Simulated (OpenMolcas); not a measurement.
# Ho³⁺ with 6 ligands (iodide): CASSCF levels and susceptibility

Which state of Ho³⁺ lies lowest among these ligands, how large is the field, and what χT follows?

Program: OpenMolcas 26.06. Level of theory: state-averaged CASSCF, spin-orbit coupling by RASSI with atomic mean-field integrals. These are calculated values, not measurements, unless marked.

## 1. The atom as given

- Species: Ho³⁺ (holmium, Z = 67, 64 electrons)
- Basis: ANO-RCC-VTZP [8s7p5d3f2g1h], 362 functions with the ligands
- Scalar Hamiltonian: DKH2, point nucleus
- Inactive shells: 1s 2s 2p 3s 3p 3d 4s 4p 4d 5s 5p of the metal, and all ligand shells
- Active space: 10 electrons in 7 orbitals (4f)
- Some configurations of this space: 4f10
- Orbitals: optimised for the highest spin of each parity, averaged over all roots

Outer shells as boxes (Hund's rule):

4f10
```
4f [↑↓][↑↓][↑↓][↑ ][↑ ][↑ ][↑ ]
```

Ho³⁺ is taken with 6 ligands (iodide) in octahedron coordination (Oh) at 3.03 Å. A charge of +0.5 e stands 2.8 Å behind each ligand. Ligand basis ANO-RCC-VDZP. The distances are assumed, not relaxed.

```xyz
7

Ho    0.0000    0.0000    0.0000
I     3.0300    0.0000    0.0000
I     0.0000    3.0300    0.0000
I    -3.0300    0.0000    0.0000
I     0.0000   -3.0300    0.0000
I     0.0000    0.0000    3.0300
I     0.0000    0.0000   -3.0300
```

Each step is its own input file, run in one work folder so that later steps find the files of earlier ones. Labels, J, g values, rates, χT and fits are worked out afterwards by a script from the matrices that RASSI stores. The input lists half of the charges; inversion (Group=XYZ) makes the rest.

## 2. Basis and integrals

The input, a.inp:

```
&GATEWAY
Coord
7

Ho 0.0 0.0 0.0
I 3.030000 0.000000 0.000000
I 0.000000 3.030000 0.000000
I -3.030000 0.000000 0.000000
I 0.000000 -3.030000 0.000000
I 0.000000 0.000000 3.030000
I 0.000000 0.000000 -3.030000
Basis=Ho.ANO-RCC-VTZP,I.ANO-RCC-VDZP
Group=XYZ
NoMove
AngMom=0.0 0.0 0.0
AMFI
RICD
XField
3 Angstrom 0
5.830000 0.000000 0.000000 0.500000
0.000000 5.830000 0.000000 0.500000
0.000000 0.000000 5.830000 0.500000
&SEWARD
```

Started as:

```bash
$ OMP_NUM_THREADS=1 MOLCAS_MEM=2457 MOLCAS_PROJECT=a pymolcas a.inp > a.log
```

Output:

```text
Basis set label: HO.ANO-RCC...8S7P5D3F2G1H.

      Electronic valence basis set:
      ------------------
      Associated Effective Charge  67.000000 au
      Associated Actual Charge     67.000000 au
      Nuclear Model: Point charge

      Shell  nPrim  nBasis  Cartesian Spherical Contaminant
         s      25       8        X
         p      22       7        X
         d      15       5                 X
         f      11       3                 X
         g       4       2                 X
         h       2       1                 X
                  Relativistic Douglas-Kroll-Hess integrals:
                    - DKH order of Hamiltonian: 2
                    - DKH order of Properties : 0
                  Atomic mean-field integrals
```

## 3. CASSCF: quintets of even parity, 35 roots

The input, a.inp:

```
&RASSCF
FileOrb=start.orb
Symmetry=1
Spin=5
nActEl=10 0 0
Inactive=96 93
Ras2=0 7
CIRoot=35 35 1
SDav=35
CIMx=300
Iter=150 100
PrWF=0.3
OrbListing=Nothing
MaxOrb=0
LevShft=1.0
>>> COPY $Project.JobIph JOB001
```

start.orb holds start orbitals that the driver prepared beforehand, or those of the step before.

Output, cut to the lines that bear on the results:

```text
[...]
      Number of active orbitals                  7
[...]
      Spin quantum number                      2.0
[...]
      Active orbitals                            0   7
[...]
      Number of CSFs                            35
      Number of root(s) required                35
[...]
      Convergence after 22 iterations
[...]
      Natural orbitals and occupation numbers for root  1
      sym 2:   1.162598   1.000000   1.837402   1.162598   1.837402   1.837402   1.162598
      Natural orbitals and occupation numbers for root  2
      sym 2:   1.533152   1.274977   1.414511   1.024181   1.460790   1.712190   1.580199
      Natural orbitals and occupation numbers for root  3
      sym 2:   1.762656   1.033619   1.223816   1.598778   1.518015   1.467520   1.395596
::    RASSCF root number  1 Total energy: -55271.41193246
::    RASSCF root number  2 Total energy: -55271.41178137
::    RASSCF root number  3 Total energy: -55271.41178137
[...]
::    RASSCF root number 27 Total energy: -55271.28402481
::    RASSCF root number 28 Total energy: -55271.28402481
::    RASSCF root number 29 Total energy: -55271.28402481
::    RASSCF root number 30 Total energy: -55271.28362438
```

## 4. Reference wave functions, triplets of even parity, 162 roots

The input, a.inp:

```
&RASSCF
FileOrb=start.orb
Symmetry=1
Spin=3
nActEl=10 0 0
Inactive=96 93
Ras2=0 7
CIRoot=162 162 1
SDav=210
CIMx=300
Iter=150 100
PrWF=0.3
OrbListing=Nothing
MaxOrb=0
CIOnly
LevShft=1.0
>>> COPY $Project.JobIph JOB002
```

Started as:

```bash
$ OMP_NUM_THREADS=1 MOLCAS_MEM=2457 MOLCAS_PROJECT=a pymolcas a.inp > a.log
```

Output, cut to the lines that bear on the results:

```text
[...]
      Number of active orbitals                  7
[...]
      Spin quantum number                      1.0
[...]
      Active orbitals                            0   7
[...]
      Number of CSFs                           210
      Number of root(s) required               162
[...]
      Natural orbitals and occupation numbers for root  1
      sym 2:   1.407633   1.426352   1.444386   1.427169   1.444796   1.442231   1.407433
      Natural orbitals and occupation numbers for root  2
      sym 2:   1.438143   1.426470   1.424519   1.414573   1.425998   1.427428   1.442870
      Natural orbitals and occupation numbers for root  3
      sym 2:   1.438174   1.424690   1.427218   1.425975   1.414544   1.426487   1.442912
::    RASSCF root number  1 Total energy: -55271.31505244
::    RASSCF root number  2 Total energy: -55271.31505244
::    RASSCF root number  3 Total energy: -55271.31505244
[...]
::    RASSCF root number 27 Total energy: -55271.27798139
::    RASSCF root number 28 Total energy: -55271.27798139
::    RASSCF root number 29 Total energy: -55271.27794252
::    RASSCF root number 30 Total energy: -55271.27794252
```

CIOnly: the orbitals of an earlier block are kept, and only the CI is solved.

## 5. CASSCF: singlets of even parity, 162 roots

The input, a.inp:

```
&RASSCF
FileOrb=start.orb
Symmetry=1
Spin=1
nActEl=10 0 0
Inactive=96 93
Ras2=0 7
CIRoot=162 162 1
SDav=196
CIMx=300
Iter=150 100
PrWF=0.3
OrbListing=Nothing
MaxOrb=0
CIOnly
LevShft=1.0
>>> COPY $Project.JobIph JOB003
```

Started as:

```bash
$ OMP_NUM_THREADS=1 MOLCAS_MEM=2457 MOLCAS_PROJECT=a pymolcas a.inp > a.log
```

Output, cut to the lines that bear on the results:

```text
[...]
      Number of active orbitals                  7
[...]
      Spin quantum number                      0.0
[...]
      Active orbitals                            0   7
[...]
      Number of CSFs                           196
      Number of root(s) required               162
[...]
      Natural orbitals and occupation numbers for root  1
      sym 2:   1.273340   1.118044   1.712169   1.273641   1.656526   1.649093   1.317186
      Natural orbitals and occupation numbers for root  2
      sym 2:   1.276889   1.116722   1.650292   1.313582   1.603603   1.758219   1.280693
      Natural orbitals and occupation numbers for root  3
      sym 2:   1.278151   1.116815   1.755344   1.278692   1.653140   1.603989   1.313868
::    RASSCF root number  1 Total energy: -55271.25616146
::    RASSCF root number  2 Total energy: -55271.25616146
::    RASSCF root number  3 Total energy: -55271.25616146
[...]
::    RASSCF root number 27 Total energy: -55271.22481081
::    RASSCF root number 28 Total energy: -55271.22481081
::    RASSCF root number 29 Total energy: -55271.22442604
::    RASSCF root number 30 Total energy: -55271.22442604
```

CIOnly: the orbitals of an earlier block are kept, and only the CI is solved.

## 6. RASSI: spin-orbit coupling between the states

The input, a.inp:

```
&RASSI
NrOfJobIphs=3 30 106 31
1 2 3 4 5 6 7 8 9 10 11 12 13 14 15 16 17 18 19 20 21 22 23 24 25 26 27
28 29 30
1 2 3 4 5 6 7 8 9 10 11 12 13 14 15 16 17 18 19 20 21 22 23 24 25 26 27
28 29 30 31 32 33 34 35 36 37 38 39 40 41 42 43 44 45 46 47 48 49 50 51
52 53 54 55 56 57 58 59 60 61 62 63 64 65 66 67 68 69 70 71 72 73 74 75
76 77 78 79 80 81 82 83 84 85 86 87 88 89 90 91 92 93 94 95 96 97 98 99
100 101 102 103 104 105 106
1 2 3 4 5 6 7 8 9 10 11 12 13 14 15 16 17 18 19 20 21 22 23 24 25 26 27
28 29 30 31
IphNames
JOB001
JOB002
JOB003
EJob
SpinOrbit
DIPRint=1.0
SOCoupling=1000.0
Subsets=2
Property=9
'ANGMOM' 1 'ANGMOM' 2 'ANGMOM' 3 'MLTPL  1' 1 'MLTPL  1' 2 'MLTPL  1' 3
'AMFI' 1 'AMFI' 2 'AMFI' 3
SOProperty=3
'ANGMOM' 1 'ANGMOM' 2 'ANGMOM' 3
```

Output:

```text
SPIN-FREE ENERGIES:
  (Shifted by EMIN (a.u.) =     -55271.4119324582)

 SF State       Relative EMIN(au)   Rel lowest level(eV)    D:o, cm**(-1)

     1             0.0000000000        0.0000000000              0.0000
     2             0.0001510889        0.0041113386             33.1602
     3             0.0001510889        0.0041113386             33.1602
     4             0.0001510889        0.0041113386             33.1602
     5             0.0002761177        0.0075135460             60.6008
     6             0.0002761177        0.0075135460             60.6008
     7             0.0005139082        0.0139841549            112.7898
     8             0.0005139082        0.0139841549            112.7898
     9             0.0005139082        0.0139841549            112.7898
    10             0.0005476586        0.0149025489            120.1972
    11             0.0006034405        0.0164204520            132.4399
    12             0.0006034405        0.0164204520            132.4399
    13             0.0006034405        0.0164204520            132.4399
    14             0.0812397996        2.2106475650          17830.0751
    15             0.0812397996        2.2106475650          17830.0751
    16             0.0812397996        2.2106475650          17830.0751
    17             0.0813847947        2.2145930819          17861.8978
    18             0.0814814226        2.2172224625          17883.1052
    19             0.0814814226        2.2172224625          17883.1052
    20             0.0814814226        2.2172224625          17883.1052
    21             0.0815362366        2.2187140267          17895.1355
    31             0.0968801743        2.6362438419          21262.7405
    32             0.0968801743        2.6362438419          21262.7405
    33             0.0968801743        2.6362438419          21262.7405
    34             0.0968820202        2.6362940728          21263.1457
    35             0.0968820202        2.6362940728          21263.1457
    36             0.0968820202        2.6362940728          21263.1457
    37             0.0969382265        2.6378235232          21275.4815
    38             0.0969434936        2.6379668489          21276.6375
    39             0.0969434936        2.6379668489          21276.6375
    40             0.0969434936        2.6379668489          21276.6375
    41             0.0969471189        2.6380654983          21277.4332
    42             0.0969471189        2.6380654983          21277.4332
    43             0.0969600277        2.6384167646          21280.2663
    44             0.0969600277        2.6384167646          21280.2663
    45             0.0969600277        2.6384167646          21280.2663
    46             0.1237036902        3.3661488947          27149.8218
    47             0.1237036902        3.3661488947          27149.8218
    48             0.1237036902        3.3661488947          27149.8218
    49             0.1237100482        3.3663219030          27151.2172
Eigenvalues of complex Hamiltonian:
   -----------------------------------
  (Shifted by EMIN (a.u.) =     -55271.4119324582)

 SO State       Relative EMIN(au)   Rel lowest level(eV)    D:o, cm**(-1)

     1            -0.0361555519        0.0000000011              0.0000
     2            -0.0361555520        0.0000000000              0.0000
     3            -0.0361378167        0.0004826002              3.8924
     4            -0.0361378168        0.0004825992              3.8924
     5            -0.0361378168        0.0004825988              3.8924
     6            -0.0360777068        0.0021182750             17.0850
     7            -0.0358890723        0.0072512815             58.4855
     8            -0.0358890723        0.0072512806             58.4855
     9            -0.0358890723        0.0072512808             58.4855
    10            -0.0358357655        0.0087018325             70.1850
    11            -0.0358357655        0.0087018326             70.1850
    12            -0.0358357655        0.0087018331             70.1850
    13            -0.0357937345        0.0098455552             79.4098
    14            -0.0357937346        0.0098455532             79.4097
    15            -0.0357779166        0.0102759826             82.8814
    16            -0.0357779166        0.0102759829             82.8814
    17            -0.0357779166        0.0102759824             82.8814
    18            -0.0127585127        0.6366658716           5135.0566
    19            -0.0127585127        0.6366658717           5135.0566
    20            -0.0127585127        0.6366658714           5135.0566
    21            -0.0127576698        0.6366888089           5135.2416
    22            -0.0127576697        0.6366888104           5135.2416
    23            -0.0127576698        0.6366888098           5135.2416
    24            -0.0126246155        0.6403094007           5164.4436
    25            -0.0126122407        0.6406461351           5167.1596
    26            -0.0126122408        0.6406461340           5167.1595
    27            -0.0126122407        0.6406461351           5167.1596
    28            -0.0126031958        0.6408922603           5169.1447
    29            -0.0126031959        0.6408922590           5169.1447
    30            -0.0125681997        0.6418445516           5176.8254
    31            -0.0125681997        0.6418445519           5176.8254
    32            -0.0125681997        0.6418445521           5176.8254
    33             0.0041894518        1.0978434815           8854.7048
    34             0.0041894518        1.0978434800           8854.7048
    35             0.0042004061        1.0981415630           8857.1090
    36             0.0042004061        1.0981415633           8857.1090
    37             0.0042004061        1.0981415621           8857.1090
    38             0.0042576917        1.0997003831           8869.6818
    39             0.0043039455        1.1009590129           8879.8333
    40             0.0043039455        1.1009590135           8879.8333
    41             0.0043039455        1.1009590136           8879.8333
Weights of the five most important spin-orbit-free states for each spin-orbit state.

 SO State  Total energy (au)           Spin-free states, spin, and weights
 -------------------------------------------------------------------------------------------------------
    1        -0.036156       4 2.0  0.2965    1 2.0  0.2512    5 2.0  0.0992    6 2.0  0.0992    3 2.0  0.0859
    2        -0.036156       1 2.0  0.2512    2 2.0  0.2288    3 2.0  0.2214    5 2.0  0.0992    6 2.0  0.0992
    3        -0.036138       4 2.0  0.4130    6 2.0  0.2379    1 2.0  0.2069    3 2.0  0.0261   35 1.0  0.0145
    4        -0.036138       3 2.0  0.4052    1 2.0  0.2069    5 2.0  0.1406    6 2.0  0.1064    4 2.0  0.0258
    5        -0.036138       2 2.0  0.4242    5 2.0  0.2208    1 2.0  0.2069    6 2.0  0.0261   36 1.0  0.0148
    6        -0.036078       6 2.0  0.2392    5 2.0  0.2392    4 2.0  0.1423    3 2.0  0.1423    2 2.0  0.1423
    7        -0.035889       7 2.0  0.1807   13 2.0  0.1490    2 2.0  0.0856    4 2.0  0.0856   11 2.0  0.0724
    8        -0.035889      12 2.0  0.1519    8 2.0  0.1315    9 2.0  0.1163    3 2.0  0.0825   13 2.0  0.0726
    9        -0.035889      11 2.0  0.1522    9 2.0  0.1360    8 2.0  0.1122    3 2.0  0.0888   13 2.0  0.0718
   10        -0.035836       7 2.0  0.1825   10 2.0  0.1673    8 2.0  0.1556   11 2.0  0.1448    9 2.0  0.0788
   11        -0.035836       7 2.0  0.1764   10 2.0  0.1673    9 2.0  0.1566   12 2.0  0.1453    8 2.0  0.0840
   12        -0.035836      13 2.0  0.1859    9 2.0  0.1816    8 2.0  0.1773   10 2.0  0.1673    3 2.0  0.0669
```

These steps took 12 min in all on 1 thread of Arm Neoverse V1, shared host.

States without spin-orbit coupling:

```tsv
state	degeneracy	E (cm-1)
5A2	1	0
5T2	3	33
5E	2	61
5T1	3	113
5A1	1	120
5T2	3	132
5T1	3	17830
5A1	1	17862
5T2	3	17883
5A2	1	17895
triplet	6	21263
3A2	1	21275
3T2	3	21277
3E	2	21277
3T1	3	21280
3T2	3	27150
3T1	3	27151
3E	2	27207
3T1	3	27214
5T2	3	27935
5E	2	28009
5T1	3	28072
5A1	1	28160
3E	2	29399
```

With spin-orbit coupling:

```tsv
E (cm-1)	Degeneracy	Label	2S+1
0.0	2	E	5
3.9	3	T1	5
17.1	1	A1	5
58.5	3	T1	5
70.2	3	T2	5
79.4	2	E	5
82.9	3	T2	5
5135	3	T2	5
5135	3	T1	5
5164	1	A2	5
5167	3	T2	5
5169	2	E	5
5177	3	T1	5
8855	2	E	5
8857	3	T2	5
8870	1	A2	5
8880	3	T2	5
8885	3	T1	5
8890	1	A1	5
11618	3	T1	5
11632	3	T2	5
11642	2	E	5
11647	3	T1	5
13775	2	E	5
```

The table of states holds 24 of 70 computed; the rest, higher up, is left out.

Powder χT (cm³ K/mol): 7.93 at 2 K, 11.03 at 5 K, 12.03 at 10 K, 12.74 at 20 K, 13.52 at 50 K, 13.79 at 100 K, 13.85 at 150 K, 13.88 at 200 K, 13.89 at 250 K, 13.90 at 300 K.

The orbitals of the open shell are 100 to 100 % metal; the Mulliken charge of the metal is +1.28 e.

Stevens parameters of the J = 8 multiplet, 83 cm⁻¹ wide (cm⁻¹): B40 = -1.526e-03, B44 = -7.628e-03, B60 = -5.053e-06, B64 = 1.062e-04.

## 7. Summary of results

| quantity | value |
| --- | --- |
| method | CASSCF |
| spin-free ground state | 5A2, 1-fold in its orbital part |
| first state of the same spin within the active space | 5T2 at 33.2 cm⁻¹ |
| lowest level | 2-fold E, g = 0.00, 0.00, 0.00 |
| next level | 3.9 cm⁻¹ |
| χT at 300 K | 13.90 cm³ K/mol |
| effective moment at 300 K | 10.54 μB |

What this shows: The spin-free ground state (5A2) is 1-fold and keeps the highest spin of the shell. The triplets, singlets rest on orbitals optimised for another spin in at least one step, which raises them against the optimised states. Not all states of the active space went into the spin-orbit step. High states of lower spin are left out of the spin-orbit mixing, and CASSCF puts spin-flip levels too high. 
